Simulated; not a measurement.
# The first electron to leave Mc⁸⁺

Aim: remove one electron from each of the outer sub-shells of Mc⁸⁺ ([Rn] 5f14 6d7) in turn, let the ion relax, and find the cheapest removal. The parent's configuration is the lowest that an earlier search found at this level.

The numbers are computed with a radial shooting solver on a logarithmic mesh, Libxc functionals (scalar-relativistic Kohn-Sham, PBEsol, spin-polarised, spherical densities, finite nucleus; open shells are filled with parallel spins first), except any that are marked as measured or tabulated.

1 further run of the same task is left out (set aside as unsound or not needed).

## 1. Starting point

```
element            : moscovium (Z = 115)
charge             : +8
electrons          : 107
configuration      : [Rn] 5f14 6d7
nuclear rms radius : 6.1036 fm
```

The outer shells:

Mc⁸⁺
```
[Rn] core
5f [↑↓][↑↓][↑↓][↑↓][↑↓][↑↓][↑↓]
6d [↑↓][↑↓][↑ ][↑ ][↑ ]
```

In the logs a row gives level, spin channel, occupation and eigenvalue; Etot, Ekin, Encl (electron-nucleus), Eh (Hartree) and Exc are energies, all in hartree; err is the last residual, it the number of iterations.

## 2. The parent, Mc⁸⁺

From an earlier run at this level the parent has E = -50399.337458 hartree and these outer levels (eV):

```
  level  occupation  energy (eV)
  6s up           1      -281.95
6s down           1      -280.79
  5f up           7      -218.00
5f down           7      -217.47
  6p up           3      -189.68
6p down           3      -187.65
  6d up           5      -120.66
6d down           2      -118.15
```

## 3. Remove 6d: [Rn] 5f14 6d6

Settings of this run:

```text
Z 115
configuration [Rn] 5f14 6d6
relativity scalar-relativistic
functional pbe_sol,pbe_sol
spin polarised
nucleus finite rms 6.1036 fm
c 137.035999084
```

What it wrote:

```text
1s      1   1.0000       -7604.04958055
2s      1   1.0000       -1573.20112660
2p      1   3.0000       -1159.20972798
3s      1   1.0000        -428.03249975
3p      1   3.0000        -318.03536282
3d      1   5.0000        -255.00071793
4s      1   1.0000        -127.41038191
4p      1   3.0000         -91.86442017
4d      1   5.0000         -67.91919926
4f      1   7.0000         -46.19518149
5s      1   1.0000         -37.49780280
5p      1   3.0000         -25.56034805
5d      1   5.0000         -16.73293994
5f      1   7.0000          -8.71596886
6s      1   1.0000         -11.05627063
6p      1   3.0000          -7.64449256
6d      1   5.0000          -5.06289393
1s      2   1.0000       -7604.04962090
2s      2   1.0000       -1573.19173968
2p      2   3.0000       -1159.20054735
3s      2   1.0000        -428.02773413
3p      2   3.0000        -318.03064674
3d      2   5.0000        -254.99324536
4s      2   1.0000        -127.40179462
4p      2   3.0000         -91.85677519
4d      2   5.0000         -67.91020577
4f      2   7.0000         -46.18654258
5s      2   1.0000         -37.47941790
5p      2   3.0000         -25.54378325
5d      2   5.0000         -16.71584442
5f      2   7.0000          -8.68855750
6s      2   1.0000         -10.99535762
6p      2   3.0000          -7.53722976
6d      2   1.0000          -4.92966479
Etot -50394.705783446305
Ekin 68380.69523235268
Encl -135318.94811791778
Eh 17246.649267462104
Exc -703.1021653433048
err 1.8991181031731445e-08
it 15
```

E − E(parent) = 126.03 eV.

## 4. Remove 6p: [Hg] 5f14 6p5 6d7

Changes since step 3:

```diff
@@ -1,3 +1,3 @@
 Z 115
-configuration [Rn] 5f14 6d6
+configuration [Hg] 5f14 6p5 6d7
 relativity scalar-relativistic
```

What it wrote:

```text
1s      1   1.0000       -7604.19319876
2s      1   1.0000       -1573.31998020
2p      1   3.0000       -1159.32843401
3s      1   1.0000        -428.14591846
3p      1   3.0000        -318.14876823
3d      1   5.0000        -255.11240307
4s      1   1.0000        -127.52333519
4p      1   3.0000         -91.97734889
4d      1   5.0000         -68.03157286
4f      1   7.0000         -46.30742606
5s      1   1.0000         -37.60800386
5p      1   3.0000         -25.66937557
5d      1   5.0000         -16.84052570
5f      1   7.0000          -8.81920741
6s      1   1.0000         -11.14751779
6p      1   3.0000          -7.71430366
6d      1   5.0000          -5.10800402
1s      2   1.0000       -7604.18905673
2s      2   1.0000       -1573.31025916
2p      2   3.0000       -1159.31810214
3s      2   1.0000        -428.13966498
3p      2   3.0000        -318.14257001
3d      2   5.0000        -255.10418917
4s      2   1.0000        -127.51319030
4p      2   3.0000         -91.96784297
4d      2   5.0000         -68.02083313
4f      2   7.0000         -46.29715269
5s      2   1.0000         -37.58691528
5p      2   3.0000         -25.65011109
5d      2   5.0000         -16.81902820
5f      2   7.0000          -8.78474975
6s      2   1.0000         -11.07297354
6p      2   2.0000          -7.60146316
6d      2   2.0000          -4.98364739
Etot -50392.099121044586
Ekin 68377.2699643113
Encl -135302.09852255273
Eh 17235.606801209608
Exc -702.8773640127713
err 1.482712297676998e-08
it 15
```

E − E(parent) = 196.97 eV.

## 5. Remove 5f: [Rn] 5f13 6d7

Changes since step 4:

```diff
@@ -1,3 +1,3 @@
 Z 115
-configuration [Hg] 5f14 6p5 6d7
+configuration [Rn] 5f13 6d7
 relativity scalar-relativistic
```

What it wrote:

```text
1s      1   1.0000       -7604.44111561
2s      1   1.0000       -1573.61167080
2p      1   3.0000       -1159.62165685
3s      1   1.0000        -428.48576758
3p      1   3.0000        -318.48981857
3d      1   5.0000        -255.45303770
4s      1   1.0000        -127.84505670
4p      1   3.0000         -92.29282412
4d      1   5.0000         -68.34645466
4f      1   7.0000         -46.63109845
5s      1   1.0000         -37.90194639
5p      1   3.0000         -25.94287486
5d      1   5.0000         -17.08943281
5f      1   7.0000          -9.03157175
6s      1   1.0000         -11.26782732
6p      1   3.0000          -7.78236289
6d      1   5.0000          -5.14273777
1s      2   1.0000       -7604.44112660
2s      2   1.0000       -1573.60374551
2p      2   3.0000       -1159.61370737
3s      2   1.0000        -428.47103411
3p      2   3.0000        -318.47351691
3d      2   5.0000        -255.43672348
4s      2   1.0000        -127.83038295
4p      2   3.0000         -92.28024980
4d      2   5.0000         -68.33196582
4f      2   7.0000         -46.61320951
5s      2   1.0000         -37.85960896
5p      2   3.0000         -25.89602641
5d      2   5.0000         -17.04105499
5f      2   6.0000          -8.97787671
6s      2   1.0000         -11.19995913
6p      2   3.0000          -7.69117300
6d      2   2.0000          -5.04100951
Etot -50390.855955206745
Ekin 68377.80078942206
Encl -135274.52953680872
Eh 17208.200910109834
Exc -702.3281179299252
err 1.3778522558722882e-08
it 15
```

E − E(parent) = 230.79 eV.

## 6. Remove 6s: [Xe] 4f14 5d10 5f14 6s1 6p6 6d7

Changes since step 5:

```diff
@@ -1,3 +1,3 @@
 Z 115
-configuration [Rn] 5f13 6d7
+configuration [Xe] 4f14 5d10 5f14 6s1 6p6 6d7
 relativity scalar-relativistic
```

What it wrote:

```text
1s      1   1.0000       -7604.32181541
2s      1   1.0000       -1573.43799662
2p      1   3.0000       -1159.44436667
3s      1   1.0000        -428.26105044
3p      1   3.0000        -318.26351811
3d      1   5.0000        -255.22718384
4s      1   1.0000        -127.63857032
4p      1   3.0000         -92.09234289
4d      1   5.0000         -68.14643599
4f      1   7.0000         -46.42219072
5s      1   1.0000         -37.71851943
5p      1   3.0000         -25.77774973
5d      1   5.0000         -16.94536283
5f      1   7.0000          -8.91476126
6s      1   1.0000         -11.21774081
6p      1   3.0000          -7.75783390
6d      1   5.0000          -5.13050773
1s      2   1.0000       -7604.31348747
2s      2   1.0000       -1573.42605016
2p      2   3.0000       -1159.43314877
3s      2   1.0000        -428.25334995
3p      2   3.0000        -318.25598152
3d      2   5.0000        -255.21747743
4s      2   1.0000        -127.62647159
4p      2   3.0000         -92.08024480
4d      2   5.0000         -68.13274199
4f      2   7.0000         -46.40917794
5s      2   1.0000         -37.69482824
5p      2   3.0000         -25.75375185
5d      2   5.0000         -16.91567349
5f      2   7.0000          -8.87107263
6s      2   0.0000         -11.13492409
6p      2   3.0000          -7.65081956
6d      2   2.0000          -5.01960397
Etot -50388.62442104264
Ekin 68369.10876677795
Encl -135280.06478857854
Eh 17224.99766964218
Exc -702.6660688842235
err 1.2664893044131502e-08
it 15
```

E − E(parent) = 291.52 eV.

## 7. Results

```csv
case,final configuration,Δ-SCF (eV),−ε of the level emptied (eV)
remove 6d,[Rn] 5f14 6d6,126.03,118.15
remove 6p,[Hg] 5f14 6p5 6d7,196.97,187.65
remove 5f,[Rn] 5f13 6d7,230.79,217.47
remove 6s,[Xe] 4f14 5d10 5f14 6s1 6p6 6d7,291.52,280.79
```

What this shows: Removal from 6d costs least (126.03 eV), ahead of 6p (196.97 eV). 6d is also the highest occupied level of the parent.

Time and hardware: 5 timed runs behind this took 0.27 to 0.28 s of wall time each (median 0.28 s), on one thread (processor not recorded).
